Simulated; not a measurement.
# SbH₃F−: geometry optimisation

Aim: relax SbH₃F− at this level.

The runs use an electronic-structure code; RKS wB97X-V/def2-TZVPD.

### Step 1. The system as given

5 atoms, charge -1, spin multiplicity 1.

Atoms are counted from 1 here; the program's logs count them from 0.

Bond lengths: F1–Sb2 2.276 Å, Sb2–H3 1.740 Å, Sb2–H4 1.740 Å, Sb2–H5 1.871 Å. Angles: F1–Sb2–H3 84.0°, F1–Sb2–H4 83.8°, F1–Sb2–H5 162.8°, H3–Sb2–H4 94.7°, H3–Sb2–H5 84.3°, H4–Sb2–H5 84.6°.

Geometry (Å):

```xyz
5
charge -1, multiplicity 1
F     0.54638    1.46810   -1.51839
Sb   -0.56749    0.19911    0.00736
H     0.80501    0.54072    1.02123
H     0.19365   -1.12896   -0.82048
H    -0.97755   -1.07898    1.31039
```

### Step 2. Relaxation

input.yaml reads:

```yaml
crystal:
  periodic: [false, false, false]
  atoms:
    - { symbol: F, position_ang: [0.546384, 1.468103, -1.518388] }
    - { symbol: Sb, position_ang: [-0.567487, 0.199113, 0.007359] }
    - { symbol: H, position_ang: [0.805012, 0.540722, 1.021226] }
    - { symbol: H, position_ang: [0.193645, -1.128957, -0.820484] }
    - { symbol: H, position_ang: [-0.977553, -1.078981, 1.310387] }
total_charge: -1
basis:
  gaussian: { orbitals: def2-TZVPD }
hamiltonian:
  xc: { name: wB97X-V }
output:
  forces: true
relax:
  f_tol: 0.003
  max_steps: 120
```

Command:

```sh
> dft run input.yaml --threads 1 --pin off --max-ram 2560MiB --backend cpu --events-out ev --progress --plain --runs-dir out
```

The log of the run:

```text
Warning: RAYON_NUM_THREADS=1 ignored (pool sized by the plan → 1); use --threads N
The last accepted step is kept in <dir> (removed where the run ends without a failure and the disk answers)
Engine: dft, aarch64-unknown-linux-gnu
Functional definition: wB97X-V
  parameter omega = 0.3/bohr
  parameter cx = 0.167
  parameter cx1 = 0.603
  parameter cx2 = 1.194
  parameter css0 = 0.556
  parameter css1 = -0.257
  parameter cos0 = 1.219
  parameter cos1 = -1.850
  parameter b = 6.0
  parameter c = 0.01
  exchange = spin_sum(e_x_unif_sr(omega)*poly(b97_u_x, 1 - cx, cx1, cx2)) + cx*exact_x_sr(omega) + exact_x_lr(omega)
  correlation = spin_sum(e_c_pw_same_spin*poly(b97_u_same, css0, css1))
      + integral(e_c_pw_opposite_spin*poly(b97_u_opposite, cos0, cos1)) + vv10(b, c)
820 factors; their error is unknown
312 factors; integrals over basis functions are off by at most 7.2e-7 eV
mean field evaluation 1: about -9302.9807 eV, gradient 2.1e1 eV
mean field evaluation 2: about -9303.3056 eV, gradient 2.0e1 eV
mean field evaluation 4: about -9303.8555 eV, gradient 1.1e0 eV
mean field evaluation 8: about -9303.9725 eV, gradient 3.4e-1 eV
mean field evaluation 16: about -9303.9727 eV, gradient 5.1e-5 eV
mean field -9303.97267486 eV, -341.9146893418 hartree, gradient 5.1e-5 eV, S^2 0.000000; 0 other end points of the search recorded, 0 dependent functions left out
the calculation of the forces begins
reference -9303.97267282 eV, -341.9146892670 hartree; 18, 18 occupied and 105, 105 virtual orbitals, 820 factors
relax step   1: F+E_penalty+E_count = -9303.97267486 eV  Δ(F+E_penalty+E_count) = +0.000e0 eV  max|allowed force component| = 7.277e-1 eV/Å  Δτ_max = 0.0000 Å  (29 SCF iters, accepted)
these checks for a lower state are left out or cut short: starts, cluster_reference, orbital_swaps, neighbouring_geometries, increment
820 factors; their error is unknown
312 factors; integrals over basis functions are off by at most 6.7e-7 eV
mean field -9303.99616846 eV, -341.9155527159 hartree, gradient 9.8e-6 eV, S^2 0.000000; 0 other end points of the search recorded, 0 dependent functions left out
the calculation of the forces begins
reference -9303.99616645 eV, -341.9155526420 hartree; 18, 18 occupied and 105, 105 virtual orbitals, 820 factors
relax step   2: F+E_penalty+E_count = -9303.99616846 eV  Δ(F+E_penalty+E_count) = -2.349e-2 eV  max|allowed force component| = 5.742e-1 eV/Å  Δτ_max = 0.1285 Å  (34 SCF iters, accepted)
these checks for a lower state are left out or cut short: starts, cluster_reference, orbital_swaps, neighbouring_geometries, increment
820 factors; their error is unknown
312 factors; integrals over basis functions are off by at most 6.7e-7 eV
mean field -9304.01804541 eV, -341.9163566790 hartree, gradient 2.5e-5 eV, S^2 0.000000; 0 other end points of the search recorded, 0 dependent functions left out
the calculation of the forces begins
reference -9304.01804340 eV, -341.9163566050 hartree; 18, 18 occupied and 105, 105 virtual orbitals, 820 factors
relax step   3: F+E_penalty+E_count = -9304.01804541 eV  Δ(F+E_penalty+E_count) = -2.188e-2 eV  max|allowed force component| = 8.588e-2 eV/Å  Δτ_max = 0.0409 Å  (36 SCF iters, accepted)
these checks for a lower state are left out or cut short: starts, cluster_reference, orbital_swaps, neighbouring_geometries, increment
820 factors; their error is unknown
312 factors; integrals over basis functions are off by at most 6.8e-7 eV
mean field evaluation 32: about -9303.9067 eV, gradient 9.7e-1 eV
mean field -9304.02008392 eV, -341.9164315927 hartree, gradient 1.7e-5 eV, S^2 0.000000; 0 other end points of the search recorded, 0 dependent functions left out
the calculation of the forces begins
reference -9304.02008190 eV, -341.9164315185 hartree; 18, 18 occupied and 105, 105 virtual orbitals, 820 factors
relax step   4: F+E_penalty+E_count = -9304.02008392 eV  Δ(F+E_penalty+E_count) = -2.039e-3 eV  max|allowed force component| = 4.845e-2 eV/Å  Δτ_max = 0.0208 Å  (36 SCF iters, accepted)
these checks for a lower state are left out or cut short: starts, cluster_reference, orbital_swaps, neighbouring_geometries, increment
820 factors; their error is unknown
312 factors; integrals over basis functions are off by at most 6.8e-7 eV
mean field -9304.02044886 eV, -341.9164450041 hartree, gradient 1.6e-5 eV, S^2 0.000000; 0 other end points of the search recorded, 0 dependent functions left out
the calculation of the forces begins
reference -9304.02044685 eV, -341.9164449300 hartree; 18, 18 occupied and 105, 105 virtual orbitals, 820 factors
relax step   5: F+E_penalty+E_count = -9304.02044886 eV  Δ(F+E_penalty+E_count) = -3.649e-4 eV  max|allowed force component| = 2.311e-2 eV/Å  Δτ_max = 0.0038 Å  (37 SCF iters, accepted)
these checks for a lower state are left out or cut short: starts, cluster_reference, orbital_swaps, neighbouring_geometries, increment
820 factors; their error is unknown
312 factors; integrals over basis functions are off by at most 6.7e-7 eV
mean field -9304.02046366 eV, -341.9164455480 hartree, gradient 1.6e-5 eV, S^2 0.000000; 0 other end points of the search recorded, 0 dependent functions left out
the calculation of the forces begins
reference -9304.02046165 eV, -341.9164454739 hartree; 18, 18 occupied and 105, 105 virtual orbitals, 820 factors
relax step   6: F+E_penalty+E_count = -9304.02046366 eV  Δ(F+E_penalty+E_count) = -1.480e-5 eV  max|allowed force component| = 2.881e-2 eV/Å  Δτ_max = 0.0038 Å  (37 SCF iters, accepted)
these checks for a lower state are left out or cut short: starts, cluster_reference, orbital_swaps, neighbouring_geometries, increment
820 factors; their error is unknown
312 factors; integrals over basis functions are off by at most 6.8e-7 eV
mean field -9304.02051979 eV, -341.9164476108 hartree, gradient 1.6e-5 eV, S^2 0.000000; 0 other end points of the search recorded, 0 dependent functions left out
the calculation of the forces begins
reference -9304.02051778 eV, -341.9164475367 hartree; 18, 18 occupied and 105, 105 virtual orbitals, 820 factors
relax step   7: F+E_penalty+E_count = -9304.02051979 eV  Δ(F+E_penalty+E_count) = -5.613e-5 eV  max|allowed force component| = 1.885e-3 eV/Å  Δτ_max = 0.0033 Å  (37 SCF iters, accepted)
820 factors; their error is unknown
312 factors; integrals over basis functions are off by at most 6.8e-7 eV
mean field evaluation 64: about -9304.0205 eV, gradient 4.2e-3 eV
mean field -9304.02051979 eV, -341.9164476108 hartree, gradient 1.6e-5 eV, S^2 0.000000; 1 other end points of the search recorded, 0 dependent functions left out
the calculation of the forces begins
reference -9304.02051778 eV, -341.9164475367 hartree; 18, 18 occupied and 105, 105 virtual orbitals, 820 factors
Total energy: -9304.02051778 eV, -341.9164475367 hartree
Atom 0 at     0.566209     1.385110    -1.448551 Å, force     0.000453     0.000732    -0.000859 eV/Å
Atom 1 at    -0.558866     0.193537     0.010537 Å, force     0.000067    -0.001885     0.001503 eV/Å
Atom 2 at     0.769354     0.594019     1.004684 Å, force    -0.000153    -0.000282    -0.000797 eV/Å
Atom 3 at     0.148942    -1.096500    -0.854178 Å, force     0.000203     0.000947     0.000339 eV/Å
Atom 4 at    -0.925638    -1.076166     1.287608 Å, force    -0.000570     0.000488    -0.000186 eV/Å
Dipole moment:    -0.401155    -0.166322     0.285141 e Å
```

Wall time 67 s (1 thread of Arm Neoverse V2, shared host); peak memory 0.27 GiB.

The steps of the relaxation:

| step | energy from step 1 (eV) | largest force component (eV/Å) |
| --- | --- | --- |
| 1 | 0.0000 | 0.7277 |
| 2 | -0.0235 | 0.5742 |
| 3 | -0.0454 | 0.0859 |
| 4 | -0.0474 | 0.0484 |
| 5 | -0.0478 | 0.0231 |
| 6 | -0.0478 | 0.0288 |
| 7 | -0.0478 | 0.0019 |

Bond lengths before and after, largest changes first:

| bond | before (Å) | after (Å) | change (Å) |
| --- | --- | --- | --- |
| F1–Sb2 | 2.276 | 2.194 | -0.082 |
| Sb2–H3 | 1.740 | 1.707 | -0.034 |
| Sb2–H4 | 1.740 | 1.707 | -0.034 |
| Sb2–H5 | 1.871 | 1.838 | -0.033 |

### Step 3. Summary of results

| quantity | value |
| --- | --- |
| energy gained | 0.0478 eV |
| root mean square move | 0.069 Å |

Bond lengths: F1–Sb2 2.194 Å, Sb2–H3 1.707 Å, Sb2–H4 1.707 Å, Sb2–H5 1.838 Å. Angles: F1–Sb2–H3 82.0°, F1–Sb2–H4 82.0°, F1–Sb2–H5 160.0°, H3–Sb2–H4 98.6°, H3–Sb2–H5 85.0°, H4–Sb2–H5 85.0°. No frequencies were computed here.
